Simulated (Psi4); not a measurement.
# UB2PLYP/6-31G(d) (density fitting for correlation, spherical functions) run of SiH3O4 (SMILES [O][Si](O)(O)O)

What is the vertical ionisation energy of SiH3O4 at UB2PLYP/6-31G* (density fitting for correlation, spherical functions)? 

The calculation is run with Psi4 1.11.

3 further runs of the same task are left out: 2 that didn't finish, 1 set aside as unsound or not needed.

### Step 1. Starting point

The species is SiH3O4 (8 atoms), meant as a doublet with charge 0. SMILES: `[O][Si](O)(O)O`. The coordinates come from a PBE0-D4/def2-TZVP relaxation. This is one conformer, not always the lowest.

Bond lengths: O1–Si2 1.656 Å, Si2–O3 1.631 Å, Si2–O4 1.622 Å, Si2–O5 1.624 Å, O3–H6 0.959 Å, O4–H7 0.959 Å, O5–H8 0.958 Å. Angles: O1–Si2–O3 102.2°, O1–Si2–O4 107.0°, O1–Si2–O5 116.5°, O3–Si2–O4 116.6°, O3–Si2–O5 108.2°, O4–Si2–O5 106.6°, Si2–O3–H6 117.6°, Si2–O4–H7 116.9°, Si2–O5–H8 118.2°.

### Step 2. The energy at UB2PLYP/6-31G(d) (density fitting for correlation, spherical functions)

Input file h3o4si.inp:

```
memory 2200 mb

molecule m {
  0 2
  O     -2.67887575     0.46827413     2.25444327
  Si    -0.37000838     0.11092692     0.17196508
  O      2.11101305    -0.12717857     1.98383449
  O     -0.47224256     2.53053225    -1.70585577
  O     -0.50323407    -2.38766896    -1.60570029
  H      2.40259779     1.19619664     3.18740105
  H     -0.17763426     2.21683772    -3.46537977
  H     -0.31180481    -4.00773117    -0.82070806
  units bohr
  symmetry c1
  no_reorient
  no_com
}

set reference uks
set puream true
set e_convergence 1e-09
set d_convergence 1e-08
set scf_type pk
set dft_radial_points 99
set dft_spherical_points 590
set num_frozen_docc 9
set maxiter 100

energy("b2plyp/6-31G*")
print_variables()
```

On the command line:

```console
psi4 -i h3o4si.inp -o h3o4si.out -n 1
```

h3o4si.out:

```text
[...]
  Running in c1 symmetry.
[...]
  Nuclear repulsion =  257.364163324537003
[...]
  Multiplicity = 2
[...]
  Nalpha       = 25
  Nbeta        = 24
[...]
    Number of basis functions: 80
[...]
   @UKS iter   1:  -591.34184832125959   -7.54349e-01   1.04358e-02 DIIS/ADIIS
[...]
   @UKS iter  23:  -591.62650137434514   -3.06954e-12   8.35688e-09 DIIS
[...]
   @S^2 Observed:                7.535755966E-01
[...]
    Orbital Energies [Eh]
    ---------------------
    Alpha Occupied:
       1A    -67.311878     2A    -19.795899     3A    -19.752414
       4A    -19.749996     5A    -19.748916     6A     -5.700793
       7A     -3.955850     8A     -3.955675     9A     -3.955378
      10A     -1.192548    11A     -1.154848    12A     -1.149629
      13A     -1.136431    14A     -0.674746    15A     -0.620351
      16A     -0.615671    17A     -0.533367    18A     -0.512168
      19A     -0.475425    20A     -0.460257    21A     -0.452715
      22A     -0.436559    23A     -0.430730    24A     -0.409747
      25A     -0.401537
    Alpha Virtual:
[...]
  @UKS Final Energy:  -591.62650137434514
   => Energetics <=
    Nuclear Repulsion Energy =            257.3641633245370031
    One-Electron Energy =               -1330.1203690809591080
    Two-Electron Energy =                 508.1972396034636290
    DFT Exchange-Correlation Energy =     -27.0675352213867022
    Empirical Dispersion Energy =           0.0000000000000000
    VV10 Nonlocal Energy =                  0.0000000000000000
    Total Energy =                       -591.6265013743451391
[...]
 Multipole Moments:
 ------------------------------------------------------------------------------------
     Multipole            Electronic (a.u.)      Nuclear  (a.u.)        Total (a.u.)
 ------------------------------------------------------------------------------------
 L = 1.  Multiply by 2.5417464519 to convert [e a0] to [Debye]
 Dipole X            :         16.1278051          -15.6136732            0.5141319
 Dipole Y            :         -5.0893270            4.8299509           -0.2593762
 Dipole Z            :         -8.8891794            8.7225979           -0.1665815
 Magnitude           :                                                    0.5994639
[...]
```

Wall time 34 s (1 thread of Intel Xeon 6975P-C (Granite Rapids), shared host); peak memory 1.2 GiB.

### Step 3. The singlet cation, same level

Input file h3o4si.dat:

```
memory 2.2 GB

molecule geom {
  1 1
  O     -2.67887575     0.46827413     2.25444327
  Si    -0.37000838     0.11092692     0.17196508
  O      2.11101305    -0.12717857     1.98383449
  O     -0.47224256     2.53053225    -1.70585577
  O     -0.50323407    -2.38766896    -1.60570029
  H      2.40259779     1.19619664     3.18740105
  H     -0.17763426     2.21683772    -3.46537977
  H     -0.31180481    -4.00773117    -0.82070806
  units bohr
  symmetry c1
  no_reorient
  no_com
}

set globals {
  basis                6-31G*
  reference            rks
  puream               true
  e_convergence        1e-09
  d_convergence        1e-08
  scf_type             pk
  dft_radial_points    99
  dft_spherical_points 590
  num_frozen_docc      9
}

energy('b2plyp')
```

On the command line:

```console
psi4 -i h3o4si.dat -o h3o4si.out -n 1
```

h3o4si.out:

```text
[...]
  Running in c1 symmetry.
[...]
  Nuclear repulsion =  257.364163324537003
[...]
  Multiplicity = 1
[...]
  Nalpha       = 24
  Nbeta        = 24
[...]
    Number of basis functions: 80
[...]
   @RKS iter   1:  -590.89926767238728   -3.11768e-01   9.65303e-03 DIIS/ADIIS
[...]
   @RKS iter  25:  -591.13373354742123   -2.84217e-12   8.10611e-09 DIIS
[...]
    Orbital Energies [Eh]
    ---------------------
    Doubly Occupied:
       1A    -67.579420     2A    -20.181524     3A    -20.064802
       4A    -20.011185     5A    -19.976181     6A     -5.968011
       7A     -4.223910     8A     -4.222721     9A     -4.221992
      10A     -1.468035    11A     -1.427885    12A     -1.405737
      13A     -1.375234    14A     -0.935818    15A     -0.881792
      16A     -0.846064    17A     -0.825315    18A     -0.768365
      19A     -0.746854    20A     -0.704862    21A     -0.689324
      22A     -0.673930    23A     -0.663228    24A     -0.630976
[...]
  @RKS Final Energy:  -591.13373354742123
   => Energetics <=
    Nuclear Repulsion Energy =            257.3641633245370031
    One-Electron Energy =               -1316.7510511028560813
    Two-Electron Energy =                 495.0900463071426429
    DFT Exchange-Correlation Energy =     -26.8368920762448369
    Empirical Dispersion Energy =           0.0000000000000000
    VV10 Nonlocal Energy =                  0.0000000000000000
    Total Energy =                       -591.1337335474212296
[...]
 Multipole Moments:
 ------------------------------------------------------------------------------------
     Multipole            Electronic (a.u.)      Nuclear  (a.u.)        Total (a.u.)
 ------------------------------------------------------------------------------------
 L = 1.  Multiply by 2.5417464519 to convert [e a0] to [Debye]
 Dipole X            :         15.6081606          -15.6136732           -0.0055127
 Dipole Y            :         -4.7050341            4.8299509            0.1249168
 Dipole Z            :         -7.9794822            8.7225979            0.7431158
 Magnitude           :                                                    0.7535620
[...]
```

Run time: 18 s. Hardware: 1 thread of Intel Xeon 6975P-C (Granite Rapids), shared host; peak memory 1.2 GiB.

### Step 4. Summary of results

Level: UB2PLYP/6-31G* (density fitting for correlation, spherical functions), 9 core orbitals frozen.

| quantity | value |
| --- | --- |
| doublet SiH3O4: total energy | -591.87020 Eh |
| doublet SiH3O4: HOMO energy (SCF part's orbitals) (highest over α and β) | -10.53 eV |
| doublet SiH3O4: LUMO energy (SCF part's orbitals) (lowest over α and β) | -1.95 eV |
| doublet SiH3O4: ⟨S²⟩ | 0.754 |
| singlet cation: total energy | -591.41843 Eh |
| singlet cation: HOMO energy (SCF part's orbitals) | -17.17 eV |
| singlet cation: LUMO energy (SCF part's orbitals) | -13.62 eV |
| singlet cation: HOMO–LUMO gap (SCF part's orbitals) | 3.55 eV |
| vertical ionisation energy (to the singlet cation) | 12.293 eV |

In words: The vertical ionisation energy comes to 12.29 eV (283 kcal/mol). Only the singlet of the ionised species was computed; a triplet could lie lower.
